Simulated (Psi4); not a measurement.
# GaHOF (SMILES [OH][Ga][F]): UM06-L/cc-pVQZ (density fitting, sweep point 3)

What is the energy change on altering one bond length of GaHOF at UM06-L/cc-pVQZ (density fitting, sweep point 3)? 

The results are computed with Psi4 1.11.

## Step 1: The system as given

GaHOF has 4 atoms, charge 0, and is taken as a doublet. As SMILES, `[OH][Ga][F]`. The coordinates come from a PBE0-D4/def2-TZVP relaxation.

Bond lengths: O1–Ga2 1.795 Å, Ga2–F3 1.759 Å, O1–H4 0.961 Å. Angles: O1–Ga2–F3 114.7°, Ga2–O1–H4 113.8°.

## Step 2: The energy at UM06-L/cc-pVQZ (density fitting, sweep point 3)

Input file fgaho.py:

```python
import psi4

psi4.set_memory('1600 MB')
psi4.set_num_threads(1)
psi4.core.set_output_file('psi4.out', False)

molecule = psi4.geometry("""
0 2
O     -1.75461071     0.11565124    -0.62984572
Ga     1.51631624     0.40496831     0.22185385
F      2.74029185    -2.16940559     1.93318983
H     -2.39692862     1.53502453    -1.56355940
units bohr
symmetry c1
""")

psi4.set_options(dict(reference='uks', puream=True, scf_type='df', dft_radial_points=99, dft_spherical_points=590, maxiter=150))

energy_value = psi4.energy('m06-l/cc-pVQZ')
print(f'total energy {energy_value:.8f} hartree = {energy_value * 27.211386:.5f} eV')
for k, v in sorted(psi4.core.scalar_variables().items()):
    print(f'{k:45s} {v:18.10f}')
```

Command:

```bash
$ python fgaho.py
```

psi4.out, cut to the lines that bear on the results:

```text
[...]
  Running in c1 symmetry.
[...]
  Nuclear repulsion =  182.368867515126112
[...]
  Multiplicity = 2
[...]
  Nalpha       = 25
  Nbeta        = 24
[...]
    Number of basis functions: 208
[...]
   @DF-UKS iter   1: -2098.92444191885943   -1.89975e+00   1.29678e-02 DIIS/ADIIS
[...]
   @DF-UKS iter  11: -2100.60068198924591   -8.65784e-08   6.58045e-07 DIIS
[...]
   @S^2 Observed:                7.522329531E-01
[...]
    Orbital Energies [Eh]
    ---------------------
    Alpha Occupied:
       1A   -371.921367     2A    -45.821799     3A    -40.477053
       4A    -40.474662     5A    -40.472925     6A    -24.455465
       7A    -18.985968     8A     -5.507791     9A     -3.748818
      10A     -3.742340    11A     -3.738049    12A     -1.114184
      13A     -0.982548    14A     -0.771699    15A     -0.771603
      16A     -0.768678    17A     -0.763134    18A     -0.762222
      19A     -0.476520    20A     -0.402873    21A     -0.352000
      22A     -0.345919    23A     -0.340748    24A     -0.300593
      25A     -0.212538
    Alpha Virtual:
[...]
  @DF-UKS Final Energy: -2100.60068198924591
   => Energetics <=
    Nuclear Repulsion Energy =            182.3688675151261123
    One-Electron Energy =               -3292.5086565306573902
    Two-Electron Energy =                1104.0669620612884501
    DFT Exchange-Correlation Energy =     -94.5278550350028866
    Empirical Dispersion Energy =           0.0000000000000000
    VV10 Nonlocal Energy =                  0.0000000000000000
    Total Energy =                      -2100.6006819892459134
[...]
 Multipole Moments:
 ------------------------------------------------------------------------------------
     Multipole            Electronic (a.u.)      Nuclear  (a.u.)        Total (a.u.)
 ------------------------------------------------------------------------------------
 L = 1.  Multiply by 2.5417464519 to convert [e a0] to [Debye]
 Dipole X            :          3.5386291           -3.6501635           -0.1115343
 Dipole Y            :          0.9565654            0.1154909            1.0720563
 Dipole Z            :          0.5873454           -1.1780786           -0.5907332
 Magnitude           :                                                    1.2291095
[...]
```

On the terminal:

```text
total energy -2100.60068199 hartree = -57160.25599 eV
CURRENT ENERGY                                  -2100.6006819892
CURRENT REFERENCE ENERGY                        -2100.6006819892
DD SOLVATION ENERGY                                 0.0000000000
DFT FUNCTIONAL TOTAL ENERGY                     -2100.6006819892
DFT TOTAL ENERGY                                -2100.6006819892
DFT VV10 ENERGY                                     0.0000000000
DFT XC ENERGY                                     -94.5278550350
GRID ELECTRONS ALPHA                               24.9999990355
GRID ELECTRONS BETA                                23.9999991311
GRID ELECTRONS TOTAL                               48.9999981666
NUCLEAR REPULSION ENERGY                          182.3688675151
ONE-ELECTRON ENERGY                             -3292.5086565307
PCM POLARIZATION ENERGY                             0.0000000000
PE ENERGY                                           0.0000000000
SCF ITERATION ENERGY                            -2100.6006819892
SCF ITERATIONS                                     11.0000000000
SCF TOTAL ENERGY                                -2100.6006819892
TWO-ELECTRON ENERGY                              1104.0669620613
XC GRID RADIAL POINTS                              99.0000000000
XC GRID SPHERICAL POINTS                          590.0000000000
XC GRID TOTAL POINTS                           226338.0000000000
```

Wall time 2 min (1 thread of AMD EPYC 7R43 (Zen 3), shared host); peak memory 1.6 GiB.

## Step 3: The distorted shape

Input file calc.py:

```python
import psi4

psi4.set_memory(1600000000)
psi4.set_num_threads(1)
psi4.core.set_output_file('psi4.out', False)

mol = psi4.geometry("""
0 2
O     -4.37138817    -0.11580620    -1.31121482
Ga     1.51631624     0.40496831     0.22185385
F      2.74029185    -2.16940559     1.93318983
H     -5.01370608     1.30356710    -2.24492850
units au
symmetry c1
""")

psi4.set_options({
    'reference': 'uks',
    'puream': True,
    'scf_type': 'df',
    'dft_radial_points': 99,
    'dft_spherical_points': 590,
    'maxiter': 150,
})

e = psi4.energy('m06-l/cc-pVQZ', molecule=mol)
print(f'total energy {e:.8f} hartree = {e * 27.211386:.5f} eV')
for k, v in sorted(psi4.core.scalar_variables().items()):
    print(f'{k:45s} {v:18.10f}')
```

Command:

```bash
$ python calc.py
```

psi4.out, cut to the lines that bear on the results:

```text
[...]
  Running in c1 symmetry.
[...]
  Nuclear repulsion =  143.197573262302654
[...]
  Multiplicity = 2
[...]
  Nalpha       = 25
  Nbeta        = 24
[...]
    Number of basis functions: 208
[...]
   @DF-UKS iter   1: -2098.89517149777839   -2.29470e+00   1.27566e-02 DIIS/ADIIS
[...]
   @DF-UKS iter  16: -2100.52979241873527   -6.40316e-08   3.21943e-07 DIIS
[...]
   @S^2 Observed:                7.550956810E-01
[...]
    Orbital Energies [Eh]
    ---------------------
    Alpha Occupied:
       1A   -371.893506     2A    -45.794369     3A    -40.448503
       4A    -40.448483     5A    -40.445466     6A    -24.426423
       7A    -19.053844     8A     -5.474902     9A     -3.712817
      10A     -3.712750    11A     -3.704317    12A     -1.085873
      13A     -1.021024    14A     -0.737899    15A     -0.737877
      16A     -0.732594    17A     -0.732481    18A     -0.727957
      19A     -0.465921    20A     -0.394358    21A     -0.388710
      22A     -0.329383    23A     -0.321023    24A     -0.320319
      25A     -0.233355
    Alpha Virtual:
[...]
  @DF-UKS Final Energy: -2100.52979241873527
   => Energetics <=
    Nuclear Repulsion Energy =            143.1975732623026545
    One-Electron Energy =               -3215.0168800833644127
    Two-Electron Energy =                1065.7221797971360502
    DFT Exchange-Correlation Energy =     -94.4326653948095753
    Empirical Dispersion Energy =           0.0000000000000000
    VV10 Nonlocal Energy =                  0.0000000000000000
    Total Energy =                      -2100.5297924187352692
[...]
 Multipole Moments:
 ------------------------------------------------------------------------------------
     Multipole            Electronic (a.u.)      Nuclear  (a.u.)        Total (a.u.)
 ------------------------------------------------------------------------------------
 L = 1.  Multiply by 2.5417464519 to convert [e a0] to [Debye]
 Dipole X            :          5.6631193           -6.4235457           -0.7604264
 Dipole Y            :          1.1760470           -0.1298185            1.0462286
 Dipole Z            :          1.1241274           -1.9002252           -0.7760977
 Magnitude           :                                                    1.5083668
[...]
```

On the terminal:

```text
total energy -2100.52979242 hartree = -57158.32699 eV
CURRENT ENERGY                                  -2100.5297924187
CURRENT REFERENCE ENERGY                        -2100.5297924187
DD SOLVATION ENERGY                                 0.0000000000
DFT FUNCTIONAL TOTAL ENERGY                     -2100.5297924187
DFT TOTAL ENERGY                                -2100.5297924187
DFT VV10 ENERGY                                     0.0000000000
DFT XC ENERGY                                     -94.4326653948
GRID ELECTRONS ALPHA                               25.0000013345
GRID ELECTRONS BETA                                24.0000011183
GRID ELECTRONS TOTAL                               49.0000024529
NUCLEAR REPULSION ENERGY                          143.1975732623
ONE-ELECTRON ENERGY                             -3215.0168800834
PCM POLARIZATION ENERGY                             0.0000000000
PE ENERGY                                           0.0000000000
SCF ITERATION ENERGY                            -2100.5297924187
SCF ITERATIONS                                     16.0000000000
SCF TOTAL ENERGY                                -2100.5297924187
TWO-ELECTRON ENERGY                              1065.7221797971
XC GRID RADIAL POINTS                              99.0000000000
XC GRID SPHERICAL POINTS                          590.0000000000
XC GRID TOTAL POINTS                           227236.0000000000
```

Run time: 2 min. Hardware: 1 thread of AMD EPYC 7R43 (Zen 3), shared host; peak memory 1.5 GiB.

## Step 4: Outcome

At UM06-L/cc-pVQZ (density fitting, sweep point 3):

| quantity | value |
| --- | --- |
| first shape: total energy | -2100.60068 Eh |
| first shape: dipole moment | 3.12 D |
| first shape: HOMO energy (highest over α and β) | -5.78 eV |
| first shape: LUMO energy (lowest over α and β) | -4.80 eV |
| first shape: ⟨S²⟩ | 0.752 |
| distorted shape: total energy | -2100.52979 Eh |
| distorted shape: dipole moment | 3.83 D |
| distorted shape: HOMO energy (highest over α and β) | -6.31 eV |
| distorted shape: LUMO energy (lowest over α and β) | -5.62 eV |
| distorted shape: ⟨S²⟩ | 0.755 |
| energy change with the O1–Ga2 bond stretched from 1.795 to 3.231 Å | 1.929 eV |

With the O1–Ga2 bond stretched from 1.795 to 3.231 Å the energy rises by 1.93 eV (44 kcal/mol). The first shape isn't relaxed at this level, so the change isn't measured from a minimum.
